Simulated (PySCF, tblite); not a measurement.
# C₅H₇BCl₂S: geometry, infrared bands and NMR shifts

Wanted: the infrared bands and NMR shifts of C₅H₇BCl₂S (`C#C[C@H](SCC)B(Cl)Cl`), by calculation.

Computed with tblite 0.8.0 and PySCF 2.14.0, with density-fitted response routines of our own, on a single molecule in the gas phase. Atoms count from 0, in the outputs and in this text.

## 1. The starting structure

16 atoms, charge 0, multiplicity 1; geometry from: force field or distance geometry start.

Bonds of the start (Å): C0–C1 1.17, C1–C2 1.49, C2–S3 1.84, S3–C4 1.81, C4–C5 1.52, C2–B6 1.60, B6–Cl7 1.83, B6–Cl8 1.84, C0–H9 1.09, C2–H10 1.08, C4–H11 1.10, C4–H12 1.12, C5–H13 1.11, C5–H14 1.14, C5–H15 1.12.

## 2. Geometry optimisation with GFN2-xTB

The job: settings as JSON, then the geometry in Å.

```
{"job": {"kind": "relax", "xc": "GFN2-xTB", "basis": "xTB"}, "charge": 0, "multiplicity": 1}
C     -3.193400     1.722700    -0.271700
C     -2.243900     1.066900    -0.051000
C     -1.044700     0.247600     0.261000
S      0.208300     0.621900    -1.029500
C      1.726200    -0.312600    -0.724700
C      2.412000     0.163400     0.545300
B     -1.499500    -1.271300     0.073200
Cl    -1.465800    -1.950100    -1.624000
Cl    -1.806900    -2.327200     1.544700
H     -4.084400     2.312200    -0.463400
H     -0.694000     0.418200     1.271600
H      2.454100    -0.213100    -1.541700
H      1.478400    -1.397000    -0.564300
H      3.456000    -0.195700     0.591600
H      2.423600     1.301500     0.512000
H      1.866300    -0.178400     1.459500
```

The run is started by

```sh
> OMP_NUM_THREADS=1 python probes_run.py task.json out
```

The driver reads the jobs from task.json and runs them one after another.

The program printed:

```text
step      E/eV     max force
  0    -756.68915    3.787
  1    -756.64998    8.737
  2    -757.10823    1.523
  3    -757.19510    1.176
  4    -757.23407    0.737
  5    -757.26296    0.512
  6    -757.28932    0.498
  7    -757.30768    0.363
  8    -757.31999    0.309
  9    -757.32984    0.290
 10    -757.33683    0.194
 11    -757.34192    0.185
 12    -757.34636    0.192
 13    -757.35100    0.202
 14    -757.35580    0.194
 15    -757.36010    0.190
 16    -757.36313    0.172
 17    -757.36519    0.184
 18    -757.36678    0.145
 19    -757.36787    0.078
 20    -757.36851    0.064
 21    -757.36897    0.069
 22    -757.36952    0.092
 23    -757.37029    0.096
 24    -757.37110    0.086
 25    -757.37177    0.070
 26    -757.37236    0.073
 27    -757.37317    0.114
 28    -757.37438    0.134
 29    -757.37569    0.109
 30    -757.37672    0.080
 31    -757.37761    0.077
 32    -757.37861    0.109
 33    -757.38001    0.142
 34    -757.38172    0.128
 35    -757.38332    0.080
 36    -757.38465    0.085
 37    -757.38589    0.096
 38    -757.38710    0.091
 39    -757.38796    0.062
 40    -757.38836    0.054
 41    -757.38855    0.048
 42    -757.38876    0.038
 43    -757.38901    0.036
 44    -757.38929    0.025
 45    -757.38938    0.024
 46    -757.38949    0.024
 47    -757.38961    0.032
 48    -757.38974    0.032
 49    -757.38985    0.024
 50    -757.38993    0.028
 51    -757.39004    0.027
 52    -757.39021    0.047
 53    -757.39049    0.065
 54    -757.39090    0.064
 55    -757.39143    0.076
 56    -757.39204    0.086
 57    -757.39279    0.074
 58    -757.39376    0.091
 59    -757.39500    0.093
 60    -757.39657    0.117
 61    -757.39853    0.141
 62    -757.40093    0.149
 63    -757.40325    0.144
 64    -757.39039    0.677
 65    -757.40583    0.152
 66    -757.40662    0.064
 67    -757.40731    0.049
 68    -757.40818    0.045
 69    -757.40845    0.052
 70    -757.40888    0.052
 71    -757.40920    0.045
 72    -757.40956    0.039
 73    -757.40992    0.046
 74    -757.41037    0.056
 75    -757.41085    0.054
 76    -757.41137    0.058
 77    -757.41196    0.068
 78    -757.41272    0.076
 79    -757.41371    0.081
 80    -757.41489    0.082
 81    -757.41566    0.103
 82    -757.41695    0.089
 83    -757.41765    0.059
 84    -757.41819    0.038
 85    -757.41844    0.039
 86    -757.41882    0.049
 87    -757.41909    0.042
 88    -757.41941    0.034
 89    -757.41975    0.033
 90    -757.42017    0.046
 91    -757.42049    0.037
 92    -757.42066    0.032
 93    -757.42076    0.023
 94    -757.42084    0.022
 95    -757.42092    0.023
 96    -757.42104    0.032
 97    -757.42113    0.042
 98    -757.42131    0.052
 99    -757.42161    0.062
100    -757.42211    0.064
101    -757.42267    0.057
102    -757.42321    0.059
103    -757.42382    0.071
104    -757.42458    0.076
105    -757.42525    0.114
106    -757.42607    0.110
107    -757.42655    0.177
108    -757.42716    0.079
109    -757.42729    0.089
110    -757.42790    0.060
111    -757.42842    0.047
112    -757.42885    0.027
113    -757.42916    0.056
114    -757.42940    0.045
115    -757.42961    0.033
116    -757.42977    0.030
117    -757.42996    0.034
118    -757.43015    0.033
119    -757.43034    0.030
120    -757.43051    0.026
121    -757.43065    0.023
122    -757.43076    0.026
123    -757.43086    0.027
124    -757.43098    0.028
125    -757.43117    0.030
126    -757.43143    0.036
127    -757.43186    0.050
128    -757.43255    0.063
129    -757.43366    0.088
130    -757.43534    0.103
131    -757.43767    0.095
132    -757.44044    0.116
133    -757.44302    0.181
134    -757.43562    0.447
135    -757.44676    0.194
136    -757.44861    0.137
137    -757.45108    0.123
138    -757.45327    0.222
139    -757.45442    0.317
140    -757.45557    0.092
141    -757.45703    0.191
142    -757.45856    0.185
143    -757.46020    0.133
144    -757.46150    0.094
145    -757.46228    0.090
146    -757.46370    0.202
147    -757.46570    0.133
148    -757.46813    0.089
149    -757.46971    0.128
150    -757.47195    0.121
151    -757.47442    0.200
152    -757.47593    0.177
153    -757.47817    0.139
154    -757.47919    0.098
155    -757.47962    0.193
156    -757.48078    0.110
157    -757.48123    0.049
158    -757.48163    0.037
159    -757.48192    0.044
160    -757.48208    0.034
161    -757.48225    0.035
162    -757.48238    0.035
163    -757.48245    0.030
164    -757.48249    0.016
165    -757.48253    0.015
166    -757.48259    0.017
167    -757.48264    0.014
168    -757.48269    0.018
169    -757.48274    0.019
170    -757.48282    0.025
171    -757.48290    0.026
172    -757.48296    0.019
173    -757.48300    0.023
174    -757.48304    0.019
175    -757.48307    0.016
176    -757.48309    0.011
177    -757.48311    0.008
```

Along the way: (not every step is listed) (the energy doesn't fall at every step)

| step | energy from step 0 (eV) | largest force (eV/Å) |
| --- | --- | --- |
| 0 | 0.0000 | 3.7869 |
| 1 | 0.0392 | 8.7371 |
| 2 | -0.4191 | 1.5234 |
| 3 | -0.5059 | 1.1765 |
| 4 | -0.5449 | 0.7371 |
| 5 | -0.5738 | 0.5123 |
| 6 | -0.6002 | 0.4981 |
| 7 | -0.6185 | 0.3626 |
| 8 | -0.6308 | 0.3089 |
| 24 | -0.6819 | 0.0864 |
| 40 | -0.6992 | 0.0538 |
| 56 | -0.7029 | 0.0862 |
| 72 | -0.7204 | 0.0395 |
| 88 | -0.7303 | 0.0337 |
| 104 | -0.7354 | 0.0763 |
| 120 | -0.7414 | 0.0256 |
| 136 | -0.7595 | 0.1371 |
| 152 | -0.7868 | 0.1767 |
| 168 | -0.7935 | 0.0181 |
| 172 | -0.7938 | 0.0187 |
| 173 | -0.7938 | 0.0233 |
| 174 | -0.7939 | 0.0193 |
| 175 | -0.7939 | 0.0164 |
| 176 | -0.7939 | 0.0115 |
| 177 | -0.7940 | 0.0078 |

Close pairs (by a distance rule), those that changed most:

| bond | before (Å) | after (Å) | change (Å) |
| --- | --- | --- | --- |
| B6–Cl7 | 1.828 | 1.720 | -0.108 |
| B6–Cl8 | 1.837 | 1.734 | -0.103 |
| C5–H14 | 1.139 | 1.087 | -0.051 |
| C2–S3 | 1.837 | 1.887 | +0.050 |
| C1–C2 | 1.485 | 1.436 | -0.049 |
| C0–H9 | 1.085 | 1.049 | -0.037 |
| C4–H12 | 1.124 | 1.090 | -0.034 |
| C5–H15 | 1.118 | 1.088 | -0.030 |

The end geometry stands in the next job.

## 3. Infrared spectrum with GFN2-xTB

The job: settings as JSON, then the geometry in Å.

```
{"job": {"kind": "ir", "xc": "GFN2-xTB", "basis": "xTB"}, "charge": 0, "multiplicity": 1}
C     -2.841963     1.857304    -0.032918
C     -2.048859     0.964122     0.051550
C     -1.091790    -0.104389     0.124460
S      0.187362     0.092024    -1.248890
C      1.705798    -0.430962    -0.376787
C      2.227079     0.631728     0.570995
B     -1.547051    -1.556624    -0.312673
Cl    -2.814904    -1.798912    -1.449936
Cl    -0.703560    -2.937052     0.312021
H     -3.542116     2.635788    -0.090980
H     -0.533531    -0.043572     1.059019
H      2.419624    -0.619719    -1.177893
H      1.490261    -1.369283     0.134307
H      3.148740     0.287927     1.035819
H      2.429569     1.554079     0.031821
H      1.507744     0.846485     1.358673
```

The program printed:

```text
mode    cm-1     km/mol
  1      43.8      1.75
  2      50.1      1.69
  3      78.5      3.04
  4      79.9      3.97
  5     109.4      5.19
  6     125.1      0.52
  7     168.6      1.49
  8     224.8      0.86
  9     244.3     13.41
 10     260.4      2.72
 11     326.4      1.44
 12     367.0     58.84
 13     381.5      4.89
 14     408.0      4.63
 15     537.1      5.07
 16     609.6     27.75
 17     658.6     47.38
 18     675.1      3.18
 19     699.1      5.12
 20     749.5     71.64
 21     789.5     15.99
 22     945.1     77.68
 23    1012.9     13.35
 24    1024.2      4.97
 25    1048.6      4.88
 26    1075.2      9.54
 27    1083.7     25.06
 28    1206.0     21.88
 29    1223.4      6.69
 30    1251.0     10.97
 31    1407.8      6.23
 32    1439.7      3.69
 33    1486.9      6.37
 34    1491.2      3.37
 35    2279.0      6.84
 36    2965.1      5.14
 37    2985.3      3.64
 38    3003.4      2.10
 39    3029.9     30.89
 40    3035.0     15.96
 41    3047.4     10.25
 42    3400.6     12.41
```

Which atoms move in the most intense modes:

| cm⁻¹ | km/mol | atoms |
| --- | --- | --- |
| 367 | 58.8 | B6 77 %, C1 13 % |
| 610 | 27.8 | H9 39 %, C2 34 %, S3 14 % |
| 659 | 47.4 | H9 71 % |
| 750 | 71.6 | B6 77 % |
| 945 | 77.7 | B6 40 %, C2 38 % |
| 1084 | 25.1 | H10 27 %, C2 18 %, C4 16 %, C5 13 % |
| 1206 | 21.9 | H10 51 %, C2 34 % |
| 3030 | 30.9 | H13 47 %, H15 41 % |

## 4. Shielding tensors: PBE0/pcSseg-1

The job, as its differences from that of step 3:

```diff
@@ -1,2 +1,2 @@
-{"job": {"kind": "ir", "xc": "GFN2-xTB", "basis": "xTB"}, "charge": 0, "multiplicity": 1}
+{"job": {"kind": "nmr", "xc": "PBE0", "basis": "pcSseg-1"}, "charge": 0, "multiplicity": 1}
 C     -2.841963     1.857304    -0.032918
```

Level: GIAO PBE0/pcSseg-1 NMR shielding, non-relativistic, gas phase.

The program printed:

```text
coarse grid: 15728 points
cycle   1  E = -1537.2964721028  dE =  1.144e+00  |g| = 4.444e-01  |ddm| = 3.982e+00
cycle   2  E = -1537.2822501392  dE =  1.422e-02  |g| = 5.111e-01  |ddm| = 1.105e+00
cycle   3  E = -1537.3441100301  dE = -6.186e-02  |g| = 1.454e-01  |ddm| = 6.950e-01
cycle   4  E = -1537.3488661062  dE = -4.756e-03  |g| = 6.022e-02  |ddm| = 1.860e-01
cycle   5  E = -1537.3496820807  dE = -8.160e-04  |g| = 1.589e-02  |ddm| = 5.305e-02
cycle   6  E = -1537.3497444046  dE = -6.232e-05  |g| = 3.465e-03  |ddm| = 2.497e-02
cycle   7  E = -1537.3497473977  dE = -2.993e-06  |g| = 1.255e-03  |ddm| = 5.235e-03
final grid: 140096 points
cycle   8  E = -1537.4034360796  dE = -4.855e-05  |g| = 9.978e-03  |ddm| = 6.789e-02
cycle   9  E = -1537.4034194966  dE =  1.658e-05  |g| = 1.257e-02  |ddm| = 2.340e-02
cycle  10  E = -1537.4034597112  dE = -4.021e-05  |g| = 1.753e-03  |ddm| = 1.476e-02
cycle  11  E = -1537.4034603022  dE = -5.909e-07  |g| = 8.222e-04  |ddm| = 2.533e-03
cycle  12  E = -1537.4034604652  dE = -1.630e-07  |g| = 1.791e-04  |ddm| = 7.552e-04
cycle  13  E = -1537.4034604729  dE = -7.793e-09  |g| = 4.197e-05  |ddm| = 2.386e-04
cycle  14  E = -1537.4034604734  dE = -4.156e-10  |g| = 1.435e-05  |ddm| = 7.487e-05
converged SCF energy = -1537.4034604734

GIAO shielding tensors (ppm)
atom      isotropic    diamagn.    paramagn.     s11        s22        s33       span
  0 C      104.698     257.454    -152.756     33.799     39.739    240.557    206.758
  1 C      102.952     253.888    -150.937      0.045     10.717    298.094    298.049
  2 C      153.420     253.959    -100.540    137.260    157.397    165.603     28.342
  3 S      450.419    1057.401    -606.982    282.272    417.646    651.339    369.067
  4 C      151.306     251.564    -100.258    137.361    141.888    174.669     37.308
  5 C      170.863     247.480     -76.617    150.628    174.046    187.915     37.287
  6 B       56.458     188.423    -131.966     34.934     45.261     89.178     54.244
  7 Cl     755.461    1146.028    -390.566    529.001    813.135    924.247    395.246
  8 Cl     747.789    1146.962    -399.173    553.370    812.368    877.628    324.258
  9 H       29.806      33.849      -4.042     24.320     24.872     40.227     15.906
 10 H       28.862      31.788      -2.926     24.944     28.653     32.991      8.047
 11 H       29.369      30.402      -1.033     23.114     27.974     37.019     13.905
 12 H       28.973      31.536      -2.563     21.936     30.629     34.353     12.417
 13 H       30.339      27.803       2.536     25.024     27.109     38.883     13.859
 14 H       30.345      29.395       0.950     25.932     28.317     36.786     10.854
 15 H       30.314      30.609      -0.295     25.401     30.963     34.577      9.176
```

It took 55 s on 1 thread of Arm Neoverse V1, shared host; peak memory 0.9 GiB.

Shifts follow as δ = σ(reference) − σ, with reference shieldings (ppm) from runs at the same level and on the same kind of geometry: ¹H TMS 31.72, ¹³C TMS 186.9, ¹¹B BF3·OEt2 100.1, ³³S CS2 504, ³⁵Cl HCl 950. The references are single molecules in the gas phase. Atoms listed in one row are averaged.

| atoms | environment | σ (ppm) | δ (ppm) | δ scaled to CDCl3 |
| --- | --- | --- | --- | --- |
| C1 | alkyne carbon | 103.0 | 84.0 | 80.0 |
| C0 | terminal alkyne carbon | 104.7 | 82.2 | 78.3 |
| C4 | sp3 CH2 bonded to S | 151.3 | 35.6 | 28.4 |
| C2 | propargylic sp3 CH bonded to B and S | 153.4 | 33.5 | 26.4 |
| C5 | methyl carbon | 170.9 | 16.1 | 13.8 |
| H10 | hydrogen on a propargylic sp3 CH bonded to B and S | 28.86 | 2.85 | 2.80 |
| H12 | hydrogen on an sp3 CH2 bonded to S | 28.97 | 2.74 | 2.69 |
| H11 | hydrogen on an sp3 CH2 bonded to S | 29.37 | 2.35 | 2.32 |
| H9 | hydrogen on a terminal alkyne carbon | 29.81 | 1.91 | 1.91 |
| H13, H14, H15 | hydrogen on a methyl carbon | 30.33 | 1.38 | 1.41 |
| S3 | sulfide sulfur | 450 | 53 | – |
| B6 | boron bonded to C, 2 Cl | 56.5 | 43.6 | – |
| Cl7, Cl8 | chlorine bonded to B | 752 | 198 | – |

The scaled column applies a straight-line fit of computed shieldings to shifts measured in CDCl3, with any fitted terms for Cl, Br or S neighbours (root-mean-square error 0.16 ppm for H, 1.9 ppm for C).

Charges from the same density, by scheme (e):

| atoms | Mulliken | IAO | Hirshfeld | ESP fit |
| --- | --- | --- | --- | --- |
| C0 | -0.36 | -0.23 | -0.11 | -0.32 |
| C1 | 0.37 | -0.02 | -0.06 | -0.26 |
| C2 | -0.58 | -0.32 | -0.09 | 0.55 |
| S3 | 0.04 | 0.14 | 0.05 | -0.25 |
| C4 | -0.38 | -0.33 | -0.07 | 0.09 |
| C5 | -0.26 | -0.42 | -0.12 | -0.26 |
| B6 | 0.54 | 0.12 | 0.14 | -0.09 |
| Cl7, Cl8 | -0.17 | -0.04 | -0.06 | -0.05 |

Mayer bond orders: C0–C1 2.47, C1–C2 1.05, C2–S3 0.97, S3–C4 1.00, C4–C5 1.03, C2–B6 0.88, B6–Cl7 1.20, B6–Cl8 1.12.

The fields below are evaluated on a grid from the run's orbitals.

Frontier orbitals at PBE0/pcSseg-1, with the share of their density that lies nearest to each atom:

| orbital | energy (eV) | lies on |
| --- | --- | --- |
| HOMO | -7.03 | S3 68 % |
| LUMO | -1.23 | B6 46 %; S3 20 %; Cl7, Cl8 about 10 % each |

ELF in a plane through or near 7 of the atoms.

Ten even steps from '0' (0.00) to '9' (1.00):
```
0000000000000000000000000000
0000000000000000000000000000
0000000000000000000000000000
0000000000000000000000100000
0000000000000000022249971000
0000000143100000356679995000
0000000377410000478529982000
0000046665640000467726620000
0000399925530013748587520000
0000289768840155496664200000
0000023136651153364210000000
0000000038991026983000000000
0000000059991013114566410000
0000000038830256118888630000
0000000000005787536788620000
0000000000016888402686410000
0000000000014788400253100000
0000000000001355200000000000
0000000000000000000000000000
0000000000000000000000000000
```
The map spans 12.7 Å across and 10.9 Å up, centred on the molecule. Atoms in the plane (x, y in Å): C0 (3.0, 1.6), C1 (2.1, 0.8), C2 (1.1, -0.1), C5 (-2.2, 0.9), B6 (1.4, -1.7), H9 (3.7, 2.3), H12 (-1.6, -1.2).

On the surface of density 0.002 e/bohr³ the electrostatic potential runs from -0.83 V near C0 to 1.36 V near H9.

## 5. Summary of results

| quantity | value |
| --- | --- |
| strongest single infrared mode (GFN2-xTB) | 945 cm⁻¹, 78 km/mol |
| zero-point energy (GFN2-xTB) | 67.2 kcal/mol |
| ¹³C shifts against TMS (PBE0/pcSseg-1) | 84.0, 82.2, 35.6, 33.5, 16.1 ppm |
| ¹H shifts against TMS (PBE0/pcSseg-1, means over atoms taken as alike) | 2.85, 2.74, 2.35, 1.91, 1.38 ppm |
| ³³S shifts against CS2 (PBE0/pcSseg-1) | 53 ppm |
| ¹¹B shifts against BF3·OEt2 (PBE0/pcSseg-1) | 43.6 ppm |
| ³⁵Cl shifts against HCl (PBE0/pcSseg-1, means over atoms taken as alike) | 198 ppm |
| surface potential, least and greatest | -0.83 V and 1.36 V |

**Reading.** Relaxing lowered the energy by 0.794 eV in 177 steps; the close pair that moved most is B6–Cl7, from 1.828 to 1.720 Å. All 42 modes are real, so the xTB geometry is a minimum. The strongest single mode, at 945 cm⁻¹, moves mainly B6 and C2. Unscaled tight-binding wavenumbers are off by several per cent, some by more. Its intensities can rank the bands wrongly. At PBE0/pcSseg-1, counted by nearest atom on the grid, the HOMO lies on S3 68 %, the LUMO on B6 46 %; S3 20 %.
